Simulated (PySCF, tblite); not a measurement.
**C₆H₁₂BP: geometry, infrared bands and NMR shifts**

What infrared bands and NMR shifts should C₆H₁₂BP (`PBC1(C2CC2)CC1`) show?

The runs use tblite 0.8.0 and PySCF 2.14.0, with density-fitted response routines of our own; the level of theory stands in each step. All values are computed, except where a source is named. Atoms are numbered from 0 throughout.

### 1 Starting geometry

20 atoms, charge 0, multiplicity 1; geometry from: force field or distance geometry start.

Bonds of the start (Å): P0–B1 1.95, B1–C2 1.58, C2–C3 1.50, C3–C4 1.50, C4–C5 1.52, C2–C6 1.52, C6–C7 1.52, C7–C2 1.51, C5–C3 1.53, P0–H8 1.44, P0–H9 1.45, B1–H10 1.20, C3–H11 1.12, C4–H12 1.09, C4–H13 1.11, C5–H14 1.09, C5–H15 1.12, C6–H16 1.09, C6–H17 1.13, C7–H18 1.09, C7–H19 1.12.

### 2 Relaxing the molecule with GFN2-xTB

The job: settings as JSON, then the geometry in Å.

```
{"job": {"kind": "relax", "xc": "GFN2-xTB", "basis": "xTB"}, "charge": 0, "multiplicity": 1}
P      2.923500    -0.795700     0.288900
B      0.971800    -0.827000     0.369000
C      0.105900     0.372400    -0.195900
C     -1.359800     0.374500     0.125200
C     -2.252100    -0.766400    -0.267500
C     -1.747000    -0.670400     1.167000
C      0.603100     0.916600    -1.521800
C      0.724600     1.751700    -0.254000
H      3.511700     0.084000     1.263200
H      3.380900    -2.162000     0.434500
H      0.483900    -1.908100     0.159300
H     -1.868500     1.352500     0.337400
H     -1.882400    -1.641600    -0.802100
H     -3.335200    -0.572600    -0.416800
H     -0.963100    -1.347700     1.493500
H     -2.509000    -0.415500     1.940500
H     -0.089200     1.210500    -2.307700
H      1.605200     0.507200    -1.835900
H      1.695100     1.951200     0.202300
H     -0.004300     2.597100    -0.182300
```

On the command line:

```console
$ OMP_NUM_THREADS=1 python probes_run.py task.json out
```

One launch serves the whole session: the jobs run in the order shown.

What it wrote:

```text
step      E/eV     max force
  0    -615.21957    1.674
  1    -615.50331    1.330
  2    -615.76847    0.990
  3    -615.86814    0.756
  4    -615.97288    0.869
  5    -616.03340    0.912
  6    -616.08656    0.709
  7    -616.11769    0.449
  8    -616.14391    0.398
  9    -616.16633    0.385
 10    -616.18307    0.326
 11    -616.19842    0.278
 12    -616.21657    0.300
 13    -616.23513    0.337
 14    -616.24868    0.263
 15    -616.25760    0.237
 16    -616.26534    0.225
 17    -616.27252    0.227
 18    -616.27935    0.209
 19    -616.28631    0.202
 20    -616.29412    0.232
 21    -616.30231    0.269
 22    -616.30927    0.197
 23    -616.31439    0.166
 24    -616.31812    0.135
 25    -616.32103    0.144
 26    -616.32391    0.148
 27    -616.32696    0.124
 28    -616.32971    0.113
 29    -616.33167    0.104
 30    -616.33305    0.086
 31    -616.33436    0.087
 32    -616.33594    0.096
 33    -616.33768    0.087
 34    -616.33914    0.084
 35    -616.34010    0.078
 36    -616.34081    0.072
 37    -616.34156    0.068
 38    -616.34234    0.080
 39    -616.34297    0.068
 40    -616.34336    0.036
 41    -616.34363    0.031
 42    -616.34390    0.036
 43    -616.34424    0.051
 44    -616.34465    0.054
 45    -616.34517    0.054
 46    -616.34579    0.056
 47    -616.34651    0.066
 48    -616.34725    0.072
 49    -616.34794    0.058
 50    -616.34866    0.076
 51    -616.34946    0.067
 52    -616.35042    0.071
 53    -616.35124    0.063
 54    -616.35188    0.050
 55    -616.35235    0.048
 56    -616.35280    0.055
 57    -616.35324    0.059
 58    -616.35368    0.049
 59    -616.35407    0.045
 60    -616.35447    0.049
 61    -616.35488    0.044
 62    -616.35530    0.040
 63    -616.35555    0.034
 64    -616.35574    0.034
 65    -616.35592    0.036
 66    -616.35616    0.042
 67    -616.35645    0.046
 68    -616.35672    0.036
 69    -616.35694    0.033
 70    -616.35718    0.040
 71    -616.35750    0.046
 72    -616.35794    0.052
 73    -616.35842    0.045
 74    -616.35884    0.048
 75    -616.35926    0.051
 76    -616.35981    0.073
 77    -616.36060    0.080
 78    -616.36154    0.073
 79    -616.36257    0.072
 80    -616.36340    0.068
 81    -616.36416    0.057
 82    -616.36491    0.065
 83    -616.36588    0.086
 84    -616.36677    0.068
 85    -616.36761    0.069
 86    -616.36831    0.071
 87    -616.36926    0.068
 88    -616.37047    0.076
 89    -616.37136    0.068
 90    -616.37210    0.052
 91    -616.37272    0.057
 92    -616.37346    0.070
 93    -616.37436    0.095
 94    -616.37542    0.121
 95    -616.37664    0.099
 96    -616.37783    0.057
 97    -616.37845    0.050
 98    -616.37917    0.051
 99    -616.37969    0.042
100    -616.38015    0.062
101    -616.38051    0.038
102    -616.38079    0.031
103    -616.38107    0.027
104    -616.38122    0.028
105    -616.38137    0.023
106    -616.38147    0.025
107    -616.38157    0.019
108    -616.38168    0.023
109    -616.38181    0.024
110    -616.38194    0.027
111    -616.38206    0.025
112    -616.38221    0.028
113    -616.38241    0.038
114    -616.38264    0.037
115    -616.38288    0.043
116    -616.38308    0.038
117    -616.38325    0.044
118    -616.38345    0.045
119    -616.38375    0.045
120    -616.38409    0.040
121    -616.38441    0.034
122    -616.38461    0.025
123    -616.38473    0.023
124    -616.38482    0.018
125    -616.38492    0.022
126    -616.38505    0.022
127    -616.38518    0.022
128    -616.38528    0.018
129    -616.38533    0.012
130    -616.38536    0.010
```

Relaxation path: (not every step is listed)

| step | energy from step 0 (eV) | largest force (eV/Å) |
| --- | --- | --- |
| 0 | 0.0000 | 1.6744 |
| 1 | -0.2837 | 1.3297 |
| 2 | -0.5489 | 0.9902 |
| 3 | -0.6486 | 0.7556 |
| 4 | -0.7533 | 0.8692 |
| 5 | -0.8138 | 0.9119 |
| 6 | -0.8670 | 0.7094 |
| 7 | -0.8981 | 0.4489 |
| 8 | -0.9243 | 0.3980 |
| 19 | -1.0667 | 0.2019 |
| 30 | -1.1135 | 0.0859 |
| 41 | -1.1241 | 0.0305 |
| 52 | -1.1309 | 0.0705 |
| 63 | -1.1360 | 0.0337 |
| 74 | -1.1393 | 0.0476 |
| 85 | -1.1480 | 0.0686 |
| 96 | -1.1583 | 0.0571 |
| 107 | -1.1620 | 0.0194 |
| 118 | -1.1639 | 0.0448 |
| 125 | -1.1653 | 0.0223 |
| 126 | -1.1655 | 0.0221 |
| 127 | -1.1656 | 0.0219 |
| 128 | -1.1657 | 0.0184 |
| 129 | -1.1658 | 0.0122 |
| 130 | -1.1658 | 0.0101 |

Distances of close pairs at the start and the end, largest changes first:

| bond | before (Å) | after (Å) | change (Å) |
| --- | --- | --- | --- |
| P0–B1 | 1.954 | 1.876 | -0.078 |
| P0–H9 | 1.448 | 1.380 | -0.068 |
| P0–H8 | 1.438 | 1.381 | -0.058 |
| C6–H17 | 1.127 | 1.082 | -0.045 |
| C6–C7 | 1.523 | 1.479 | -0.044 |
| C7–H19 | 1.119 | 1.080 | -0.039 |
| C3–H11 | 1.123 | 1.086 | -0.037 |
| C5–H15 | 1.115 | 1.080 | -0.036 |

The final coordinates are the input of the step that follows.

### 3 Vibrational analysis with GFN2-xTB

The job: settings as JSON, then the geometry in Å.

```
{"job": {"kind": "ir", "xc": "GFN2-xTB", "basis": "xTB"}, "charge": 0, "multiplicity": 1}
P      2.841987    -1.103313    -0.307877
B      1.028134    -0.991491     0.156588
C      0.173827     0.260212    -0.169374
C     -1.321564     0.241294     0.017324
C     -2.134456    -0.999532    -0.205862
C     -1.953679    -0.463948     1.181050
C      0.652131     1.137334    -1.326386
C      0.789790     1.639996     0.057324
H      3.318673     0.144348     0.041332
H      3.333359    -1.738249     0.814678
H      0.550901    -1.979895     0.569564
H     -1.796251     1.170412    -0.282599
H     -1.614279    -1.905779    -0.472766
H     -3.103141    -0.901207    -0.672886
H     -1.307240    -1.006493     1.852945
H     -2.797821    -0.001002     1.669579
H     -0.106220     1.566578    -1.964303
H      1.543914     0.826623    -1.854121
H      1.774529     1.695626     0.498235
H      0.122257     2.419165     0.394520
```

What it wrote:

```text
mode    cm-1     km/mol
  1      70.5      0.26
  2      87.6      1.98
  3     142.9      0.67
  4     182.6      4.90
  5     215.7      0.55
  6     258.6      0.89
  7     296.4      5.32
  8     357.0      1.84
  9     407.3      2.14
 10     477.0      3.80
 11     540.9     45.49
 12     613.8      5.88
 13     731.1     68.60
 14     753.2      2.13
 15     793.6     12.90
 16     803.9      3.10
 17     805.8      0.52
 18     853.2      0.93
 19     885.3      4.09
 20     892.0      6.08
 21     942.8      5.59
 22     991.1      3.70
 23     995.5     50.60
 24    1019.4     33.82
 25    1049.9     61.58
 26    1050.8      9.68
 27    1060.0      1.42
 28    1069.8      0.39
 29    1075.8     33.30
 30    1093.6     21.98
 31    1109.9      0.06
 32    1138.2     24.55
 33    1146.0      0.28
 34    1158.8      0.03
 35    1261.4     12.48
 36    1275.4      3.44
 37    1330.6     28.78
 38    1395.0      2.94
 39    1435.9      0.64
 40    1439.7      0.08
 41    1479.3      1.52
 42    1492.2      3.41
 43    2321.4     99.27
 44    2409.6    142.45
 45    2621.0     99.52
 46    3011.9     34.08
 47    3056.5     17.48
 48    3070.9     16.96
 49    3080.9     12.48
 50    3083.6     27.19
 51    3088.5     26.94
 52    3093.6     68.06
 53    3101.3     19.39
 54    3113.7     64.10
```

Which atoms move in the most intense modes:

| cm⁻¹ | km/mol | atoms |
| --- | --- | --- |
| 731 | 68.6 | H10 41 %, B1 34 % |
| 996 | 50.6 | C3 14 %, C2 12 % |
| 1050 | 61.6 | H18 18 %, C7 17 % |
| 2321 | 99.3 | H8 57 %, H9 41 % |
| 2410 | 142.4 | H9 56 %, H8 40 % |
| 2621 | 99.5 | H10 92 % |
| 3094 | 68.1 | H16 40 %, H19 35 % |
| 3114 | 64.1 | H12 46 %, H14 27 % |

### 4 NMR shieldings: PBE0/pcSseg-1

The job, as its differences from that of step 3:

```diff
@@ -1,2 +1,2 @@
-{"job": {"kind": "ir", "xc": "GFN2-xTB", "basis": "xTB"}, "charge": 0, "multiplicity": 1}
+{"job": {"kind": "nmr", "xc": "PBE0", "basis": "pcSseg-1"}, "charge": 0, "multiplicity": 1}
 P      2.841987    -1.103313    -0.307877
```

With the program's defaults for keys left out, this is: GIAO PBE0/pcSseg-1 NMR shielding, non-relativistic, gas phase.

What it wrote:

```text
coarse grid: 16672 points
cycle   1  E = -601.3992331411  dE =  1.114e+00  |g| = 3.764e-01  |ddm| = 3.941e+00
cycle   2  E = -601.3929370137  dE =  6.296e-03  |g| = 4.240e-01  |ddm| = 8.717e-01
cycle   3  E = -601.4420262281  dE = -4.909e-02  |g| = 5.061e-02  |ddm| = 5.263e-01
cycle   4  E = -601.4424721540  dE = -4.459e-04  |g| = 2.919e-02  |ddm| = 8.790e-02
cycle   5  E = -601.4426748139  dE = -2.027e-04  |g| = 5.241e-03  |ddm| = 3.508e-02
cycle   6  E = -601.4426814010  dE = -6.587e-06  |g| = 1.515e-03  |ddm| = 7.183e-03
final grid: 154848 points
cycle   7  E = -601.4912808316  dE = -8.868e-05  |g| = 9.883e-03  |ddm| = 5.830e-02
cycle   8  E = -601.4912690763  dE =  1.176e-05  |g| = 1.194e-02  |ddm| = 2.129e-02
cycle   9  E = -601.4913068492  dE = -3.777e-05  |g| = 9.606e-04  |ddm| = 1.273e-02
cycle  10  E = -601.4913070416  dE = -1.924e-07  |g| = 4.210e-04  |ddm| = 1.675e-03
cycle  11  E = -601.4913070842  dE = -4.263e-08  |g| = 5.360e-05  |ddm| = 4.282e-04
cycle  12  E = -601.4913070849  dE = -6.557e-10  |g| = 1.754e-05  |ddm| = 7.652e-05
converged SCF energy = -601.4913070849

GIAO shielding tensors (ppm)
atom      isotropic    diamagn.    paramagn.     s11        s22        s33       span
  0 P      526.459     968.814    -442.355    449.756    523.970    605.651    155.895
  1 B       12.719     195.759    -183.040    -73.138    -19.626    130.923    204.061
  2 C      155.988     249.905     -93.916     89.370    167.077    211.518    122.148
  3 C      165.182     243.735     -78.552    137.198    139.968    218.381     81.183
  4 C      179.256     253.846     -74.590    149.038    177.259    211.472     62.434
  5 C      179.826     253.593     -73.766    149.276    177.986    212.216     62.940
  6 C      158.769     254.141     -95.371    115.622    173.298    187.388     71.767
  7 C      158.906     254.265     -95.360    115.607    171.339    189.771     74.164
  8 H       29.658      31.894      -2.236     23.757     30.649     34.569     10.812
  9 H       29.513      30.187      -0.674     24.694     26.335     37.508     12.814
 10 H       23.363      31.889      -8.526     15.132     24.969     29.989     14.857
 11 H       31.984      33.189      -1.205     23.649     32.050     40.253     16.603
 12 H       31.284      32.319      -1.036     25.503     29.322     39.026     13.523
 13 H       31.167      30.722       0.445     25.234     26.416     41.851     16.617
 14 H       31.353      32.410      -1.057     25.733     29.269     39.055     13.322
 15 H       31.166      30.810       0.355     25.298     26.408     41.791     16.492
 16 H       30.482      32.500      -2.018     24.771     28.376     38.297     13.526
 17 H       30.849      33.086      -2.237     23.920     29.607     39.020     15.100
 18 H       30.499      33.482      -2.983     24.137     28.662     38.698     14.561
 19 H       30.588      32.803      -2.215     24.722     28.572     38.469     13.747
```

Wall time 66 s (1 thread of Arm Neoverse N1, shared host); peak memory 0.9 GiB.

The references, computed at this level on geometries of the same kind, shield at (ppm): ¹H TMS 31.72, ¹³C TMS 186.9, ³¹P H3PO4 318.4, ¹¹B BF3·OEt2 100.1. Their shielding less the atom's gives the shift. The references are single molecules in the gas phase, so shifts against H2O, NH3, PH3, H3PO4 or CFCl3 are not on the usual liquid scales and can be off by tens of ppm. Atoms listed in one row are averaged.

| atoms | environment | σ (ppm) | δ (ppm) | δ scaled to CDCl3 |
| --- | --- | --- | --- | --- |
| C2 | three-membered-ring carbon | 156.0 | 30.9 | 28.3 |
| C6, C7 | three-membered-ring carbon | 158.8 | 28.1 | 25.5 |
| C3 | three-membered-ring carbon | 165.2 | 21.7 | 19.3 |
| C4, C5 | three-membered-ring carbon | 179.5 | 7.4 | 5.3 |
| H10 | hydrogen on a boron bonded to C, P | 23.36 | 8.35 | – |
| H8, H9 | hydrogen on a phosphorus bonded to B | 29.59 | 2.13 | – |
| H16, H19 | hydrogen on a three-membered-ring carbon | 30.53 | 1.18 | 1.22 |
| H17, H18 | hydrogen on a three-membered-ring carbon | 30.67 | 1.04 | 1.09 |
| H13, H15 | hydrogen on a three-membered-ring carbon | 31.17 | 0.55 | 0.62 |
| H12, H14 | hydrogen on a three-membered-ring carbon | 31.32 | 0.40 | 0.48 |
| H11 | hydrogen on a three-membered-ring carbon | 31.98 | -0.27 | -0.15 |
| P0 | phosphorus bonded to B, 2 H | 526.5 | -208.1 | – |
| B1 | boron bonded to C, P, H | 12.7 | 87.3 | – |

The scaled column applies a straight-line fit of computed shieldings to shifts measured in CDCl3 (root-mean-square error 0.16 ppm for H, 1.9 ppm for C).

The run also stored atomic charges by several schemes (e):

| atoms | Mulliken | IAO | Hirshfeld | ESP fit |
| --- | --- | --- | --- | --- |
| P0 | -0.16 | 0.10 | 0.02 | -0.38 |
| B1 | 0.15 | -0.08 | 0.09 | 0.21 |
| C2 | -0.52 | -0.10 | -0.06 | -0.02 |
| C3 | -0.16 | -0.12 | -0.04 | -0.14 |
| C4, C5 | -0.18 | -0.30 | -0.09 | -0.30 |
| C6, C7 | -0.14 | -0.26 | -0.08 | -0.26 |

Mayer bond orders: P0–B1 1.17, B1–C2 0.99, C2–C3 1.01, C3–C4 0.96, C4–C5 0.98, C2–C6 0.91, C6–C7 0.98, C7–C2 0.90, C5–C3 0.96.

Ring of atoms C2, C6, C7: NICS(0) -42.6, NICS(1) -7.7, NICS(1)zz -25.6 ppm (means of both faces).

The two faces differ (NICS(1)zz -30.2 and -21.0 ppm).

In rings of three or four atoms NICS is ruled by the nearby σ bonds, so it says little on aromaticity.

Ring of atoms C3, C4, C5: NICS(0) -43.5, NICS(1) -8.2, NICS(1)zz -22.1 ppm (means of both faces).

In rings of three or four atoms NICS is ruled by the nearby σ bonds, so it says little on aromaticity.

### 5 What came out

| quantity | value |
| --- | --- |
| strongest single infrared mode (GFN2-xTB) | 2410 cm⁻¹, 142 km/mol |
| zero-point energy (GFN2-xTB) | 101.8 kcal/mol |
| ¹³C shifts against TMS (PBE0/pcSseg-1, means over atoms taken as alike) | 30.9, 28.1, 21.7, 7.4 ppm |
| ¹H shifts against TMS (PBE0/pcSseg-1, means over atoms taken as alike) | 8.35, 2.13, 1.18, 1.04, 0.55, 0.40, -0.27 ppm |
| ³¹P shifts against H3PO4 (PBE0/pcSseg-1) | -208.1 ppm |
| ¹¹B shifts against BF3·OEt2 (PBE0/pcSseg-1) | 87.3 ppm |

What this shows: Over 130 steps the energy fell by 1.166 eV; of the close pairs, P0–B1 changed most, 1.954 to 1.876 Å. All 54 modes are real, so the xTB geometry is a minimum. The strongest single mode, at 2410 cm⁻¹, moves mainly H9 and H8. GFN2-xTB is a fitted tight-binding method: band positions and strengths are rough. Its intensities can rank the bands wrongly. At PBE0/pcSseg-1: The largest span, 204 ppm, is at B1, where the paramagnetic term is -183 ppm.
